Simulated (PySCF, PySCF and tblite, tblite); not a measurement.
# isophorone (C9H14O): conformers and averaged spectra, part 2 of 2

PySCF and tblite. Atoms count from 0. Earlier steps stand in the parts before.

## (4) The ensemble: properties at PBE0/pcSseg-1 in chloroform

Job settings and geometry (Å):

```
{"job": {"study": "conf", "smiles": "CC1=CC(=O)CC(C)(C)C1", "search": {"seed": 665, "n_embed": 60, "ff_keep": 14, "window": 1.0, "nmax": 9, "temps": [100, 200, 298.15, 450, 800], "t_ref": 298.15, "order": 0.0005, "w0": 100.0}, "level": {"nmr": {"xc": "PBE0", "basis": "pcSseg-1", "solvent": "chloroform"}}, "kind": "conf"}, "charge": 0, "multiplicity": 1}
C     -2.719116    -0.834725    -0.664559
C     -1.525577    -0.096710    -0.154923
C     -1.507378     1.234515    -0.031380
C     -0.352260     1.981493     0.464110
O     -0.327027     3.194018     0.500198
C      0.799894     1.137081     0.967355
C      0.979347    -0.159405     0.172646
C      2.091703    -1.001275     0.801286
C      1.350420     0.162986    -1.276467
C     -0.343195    -0.936944     0.218335
H     -3.564757    -0.168226    -0.809542
H     -2.482371    -1.311078    -1.616122
H     -3.001591    -1.621737     0.033860
H     -2.363119     1.831654    -0.314145
H      0.579489     0.895917     2.012410
H      1.710848     1.738053     0.951889
H      2.213207    -1.937115     0.259702
H      3.036949    -0.464500     0.771035
H      1.863876    -1.233523     1.839687
H      0.568395     0.745910    -1.756908
H      1.497645    -0.753468    -1.844523
H      2.272748     0.738014    -1.311417
H     -0.502324    -1.313974     1.235224
H     -0.287540    -1.807197    -0.440193
```

The program printed:

```text
conformer  sym    E(xTB)   E(DFT)   G(298.15 K)  weight  dipole/D
    1     C1      0.000    0.000    0.000   1.0000    5.506

mean shielding (ppm) by class
class atoms           100 K      200 K   298.15 K      450 K      800 K
  0 C  0            158.802    158.802    158.802    158.802    158.802
  1 C  1             13.048     13.048     13.048     13.048     13.048
  2 C  2             55.819     55.819     55.819     55.819     55.819
  3 C  3            -18.733    -18.733    -18.733    -18.733    -18.733
  4 O  4           -271.275   -271.275   -271.275   -271.275   -271.275
  5 C  5            132.429    132.429    132.429    132.429    132.429
  6 C  6            149.906    149.906    149.906    149.906    149.906
  7 C  7,8          158.073    158.073    158.073    158.073    158.073
  8 C  9             138.78     138.78     138.78     138.78     138.78
  9 H  10,11,12       29.53      29.53      29.53      29.53      29.53
 10 H  13            25.569     25.569     25.569     25.569     25.569
 11 H  14,15         29.548     29.548     29.548     29.548     29.548
 12 H  16,17,18      30.667     30.667     30.667     30.667     30.667
 13 H  22,23         29.492     29.492     29.492     29.492     29.492
```

It took 69 s on 1 thread of Arm Neoverse V1, shared host. This counts the runs that the step sums up.

The search (ETKDG and KDG, MMFF94s, GFN2-xTB) embedded 60 structures, kept 1 distinct ones after the force field and 1 after xTB; 1 was carried on (window 1.0 kcal/mol at the search's own energies). Energies: PBE0/pcSseg-1 in chloroform with D3(BJ).

The conformers at 298 K:

```tsv
no.	group	mirror pair	ΔE xTB	ΔE DFT	ΔG	weight (%)	μ (D)	A, B, C (GHz)
1	C1	yes	0.00	0.00	0.00	100.0	5.51	1.52, 1.36, 0.86
```

Energies in kcal/mol. ΔG holds xTB vibrations and rotation, symmetry numbers and mirror pairs.

Shifts against references run at the same level (1H TMS 31.70, 13C TMS 187.6, 17O H2O 342.2 ppm of shielding), by class of atoms, at 298 K:

```tsv
atoms	environment	average
C3	ketone carbonyl carbon	206.3
C1	β carbon of a C=C–C=O unit	174.5
C2	α carbon of a C=C–C=O unit	131.8
C5	sp3 CH2 α to a carbonyl	55.2
C9	allylic sp3 CH2	48.8
C6	quaternary sp3 carbon in a ring	37.7
C7, C8	methyl carbon	29.5
C0	allylic methyl carbon	28.8
H13	hydrogen on an α carbon of a C=C–C=O unit	6.13
H22, H23	hydrogen on an allylic sp3 CH2	2.21
H10, H11, H12	hydrogen on an allylic methyl carbon	2.17
H14, H15	hydrogen on an sp3 CH2 α to a carbonyl	2.15
H16, H17, H18 and 3 more	hydrogen on a methyl carbon	1.03
O4	ketone oxygen	613.5
```

Effective distances for nuclear Overhauser effects, ⟨r⁻⁶⟩^(−1/6) over all pairs of two classes (Å): H10···H13 2.77; H10···H22 2.94; H16···H22 2.96; H14···H16 2.99; H14···H22 3.13.

## (5) Shieldings, conformer 1: PBE0/6-31G*

Job settings and geometry (Å):

```
{"job": {"xc": "PBE0", "basis": "6-31G*", "grid": 1, "kind": "nmr", "pop": false}, "charge": 0, "multiplicity": 1}
C     -2.717198    -0.837161    -0.687225
C     -1.526724    -0.095893    -0.157746
C     -1.513336     1.236767    -0.028850
C     -0.360134     1.983740     0.490789
O     -0.347805     3.189595     0.567812
C      0.814039     1.146639     0.966436
C      0.979302    -0.158072     0.174366
C      2.097066    -1.003026     0.800832
C      1.341553     0.154833    -1.284046
C     -0.345787    -0.940173     0.233678
H     -3.556538    -0.164743    -0.861945
H     -2.459313    -1.330131    -1.626778
H     -3.022187    -1.610806     0.019700
H     -2.368871     1.839490    -0.313928
H      0.626615     0.916865     2.020806
H      1.720011     1.755090     0.917305
H      2.216193    -1.938999     0.254010
H      3.041821    -0.459755     0.769502
H      1.864835    -1.235089     1.840744
H      0.553986     0.738375    -1.760671
H      1.477498    -0.769659    -1.846345
H      2.269230     0.725823    -1.326648
H     -0.507124    -1.301246     1.257039
H     -0.288867    -1.822700    -0.411280
```

The program printed:

```text
final grid: 86408 points
cycle   1  E = -425.9355072748  dE =  1.392e+00  |g| = 8.592e-01  |ddm| = 4.463e+00
cycle   2  E = -425.5613680482  dE =  3.741e-01  |g| = 1.598e+00  |ddm| = 2.775e+00
cycle   3  E = -426.0877043329  dE = -5.263e-01  |g| = 2.506e-01  |ddm| = 2.145e+00
cycle   4  E = -426.1028877398  dE = -1.518e-02  |g| = 5.669e-02  |ddm| = 3.517e-01
cycle   5  E = -426.1035947773  dE = -7.070e-04  |g| = 1.980e-02  |ddm| = 8.152e-02
cycle   6  E = -426.1036835196  dE = -8.874e-05  |g| = 6.278e-03  |ddm| = 2.342e-02
cycle   7  E = -426.1036923924  dE = -8.873e-06  |g| = 2.352e-03  |ddm| = 7.896e-03
cycle   8  E = -426.1036936185  dE = -1.226e-06  |g| = 5.945e-04  |ddm| = 2.622e-03
cycle   9  E = -426.1036936978  dE = -7.934e-08  |g| = 1.559e-04  |ddm| = 1.029e-03
cycle  10  E = -426.1036937034  dE = -5.571e-09  |g| = 3.674e-05  |ddm| = 1.784e-04
cycle  11  E = -426.1036937037  dE = -3.134e-10  |g| = 9.649e-06  |ddm| = 6.255e-05
converged SCF energy = -426.1036937037

GIAO shielding tensors (ppm)
atom      isotropic    diamagn.    paramagn.     s11        s22        s33       span
  0 C      169.365     250.920     -81.555    152.586    161.572    193.936     41.350
  1 C       43.901     251.770    -207.869    -63.465     27.151    168.016    231.481
  2 C       73.549     256.285    -182.736     -8.487     87.436    141.697    150.184
  3 C       10.596     246.543    -235.947    -62.875    -22.575    117.238    180.113
  4 O     -261.973     395.559    -657.532   -834.704   -310.156    358.941   1193.644
  5 C      146.390     251.949    -105.559    134.597    141.755    162.818     28.221
  6 C      161.169     237.251     -76.082    153.591    161.094    168.822     15.231
  7 C      163.753     249.718     -85.965    147.628    151.063    192.567     44.939
  8 C      170.926     251.026     -80.101    151.036    166.170    195.570     44.534
  9 C      151.597     251.326     -99.729    136.275    147.501    171.016     34.740
 10 H       30.389      28.753       1.637     26.159     29.153     35.855      9.696
 11 H       30.376      29.969       0.406     26.714     29.580     34.832      8.118
 12 H       30.391      29.305       1.086     26.274     29.503     35.395      9.122
 13 H       26.462      30.187      -3.725     24.647     25.055     29.684      5.036
 14 H       30.135      32.092      -1.957     27.426     28.423     34.558      7.132
 15 H       30.244      32.650      -2.406     26.834     29.289     34.611      7.777
 16 H       31.205      31.224      -0.018     27.697     29.050     36.869      9.172
 17 H       31.195      31.172       0.023     27.594     28.879     37.112      9.518
 18 H       31.291      31.309      -0.018     27.984     28.970     36.920      8.936
 19 H       30.545      32.235      -1.690     25.752     31.022     34.861      9.109
 20 H       31.622      32.306      -0.683     28.147     29.176     37.544      9.398
 21 H       31.480      32.221      -0.740     27.773     29.075     37.594      9.821
 22 H       29.899      32.856      -2.957     25.780     29.947     33.971      8.191
 23 H       30.385      33.729      -3.344     26.336     30.439     34.382      8.046
```

Run time: 20 s. Hardware: 1 thread of Arm Neoverse V1, shared host; peak memory 0.95 GiB.

This run: HOMO -6.56 eV, LUMO -0.94 eV; dipole 4.06 D.

## (6) The ensemble: properties at PBE0/6-31G*

Job settings and geometry (Å):

```
{"job": {"study": "conf", "smiles": "CC1=CC(=O)CC(C)(C)C1", "search": {"seed": 665, "n_embed": 60, "ff_keep": 14, "window": 1.0, "nmax": 9, "temps": [100, 200, 298.15, 450, 800], "t_ref": 298.15, "order": 0.0005, "w0": 100.0}, "level": {"nmr": {"xc": "PBE0", "basis": "6-31G*", "grid": 1}, "alter": {"geometry": "GFN1-xTB"}, "change": "PBE0/6-31G*; grid level 1; GFN1-xTB geometries", "top": 4}, "kind": "conf"}, "charge": 0, "multiplicity": 1}
C     -2.717198    -0.837161    -0.687225
C     -1.526724    -0.095893    -0.157746
C     -1.513336     1.236767    -0.028850
C     -0.360134     1.983740     0.490789
O     -0.347805     3.189595     0.567812
C      0.814039     1.146639     0.966436
C      0.979302    -0.158072     0.174366
C      2.097066    -1.003026     0.800832
C      1.341553     0.154833    -1.284046
C     -0.345787    -0.940173     0.233678
H     -3.556538    -0.164743    -0.861945
H     -2.459313    -1.330131    -1.626778
H     -3.022187    -1.610806     0.019700
H     -2.368871     1.839490    -0.313928
H      0.626615     0.916865     2.020806
H      1.720011     1.755090     0.917305
H      2.216193    -1.938999     0.254010
H      3.041821    -0.459755     0.769502
H      1.864835    -1.235089     1.840744
H      0.553986     0.738375    -1.760671
H      1.477498    -0.769659    -1.846345
H      2.269230     0.725823    -1.326648
H     -0.507124    -1.301246     1.257039
H     -0.288867    -1.822700    -0.411280
```

The program printed:

```text
conformer  sym    E(xTB)   E(DFT)   G(298.15 K)  weight  dipole/D
    1     C1      0.000    0.000    0.000   1.0000    4.059

mean shielding (ppm) by class
class atoms           100 K      200 K   298.15 K      450 K      800 K
  0 C  0            169.365    169.365    169.365    169.365    169.365
  1 C  1             43.901     43.901     43.901     43.901     43.901
  2 C  2             73.549     73.549     73.549     73.549     73.549
  3 C  3             10.596     10.596     10.596     10.596     10.596
  4 O  4           -261.973   -261.973   -261.973   -261.973   -261.973
  5 C  5             146.39     146.39     146.39     146.39     146.39
  6 C  6            161.169    161.169    161.169    161.169    161.169
  7 C  7,8          167.339    167.339    167.339    167.339    167.339
  8 C  9            151.597    151.597    151.597    151.597    151.597
  9 H  10,11,12      30.385     30.385     30.385     30.385     30.385
 10 H  13            26.462     26.462     26.462     26.462     26.462
 11 H  14,15          30.19      30.19      30.19      30.19      30.19
 12 H  16,17,18      31.223     31.223     31.223     31.223     31.223
 13 H  22,23         30.142     30.142     30.142     30.142     30.142
```

It took 20 s on 1 thread of Arm Neoverse V1, shared host. This counts the runs that the step sums up.

Against the first level, at 298 K (shieldings, ppm; largest changes first):

```tsv
atoms	PBE0/pcSseg-1 in chloroform	PBE0/6-31G*	change
C1	13.0	43.9	+30.9
C3	-18.7	10.6	+29.3
C2	55.8	73.5	+17.7
C5	132.4	146.4	+14.0
C9	138.8	151.6	+12.8
C6	149.9	161.2	+11.3
C0	158.8	169.4	+10.6
O4	-271.3	-262.0	+9.3
C7, C8	158.1	167.3	+9.3
H13	25.57	26.46	+0.89
```

Weights: from PBE0/pcSseg-1 in chloroform energies 1: 100 %; from PBE0/6-31G* energies 1: 100 % (with a dispersion term where the level has one and the same thermal terms, so they don't follow from the SCF energies alone). Times: 69 s and 20 s.

## (7) Summary of results

The summary covers parts 1 to 2.

```
                                         quantity                                                  value
                                       conformers   1; the first in weight is no. 1 (C1), 100 % at 298 K
                          root-mean-square dipole                                                 5.51 D
averaged 13C shifts (PBE0/pcSseg-1 in chloroform)  206.3, 174.5, 131.8, 55.2, 48.8, 37.7, 29.5, 28.8 ppm
 averaged 1H shifts (PBE0/pcSseg-1 in chloroform)                       6.13, 2.21, 2.17, 2.15, 1.03 ppm
```

In words: The search found one conformer in the window, so the averages are its own values. Between PBE0/pcSseg-1 in chloroform and PBE0/6-31G*, C1 changes most, by 30.9 ppm of raw shielding (the geometries differ too).
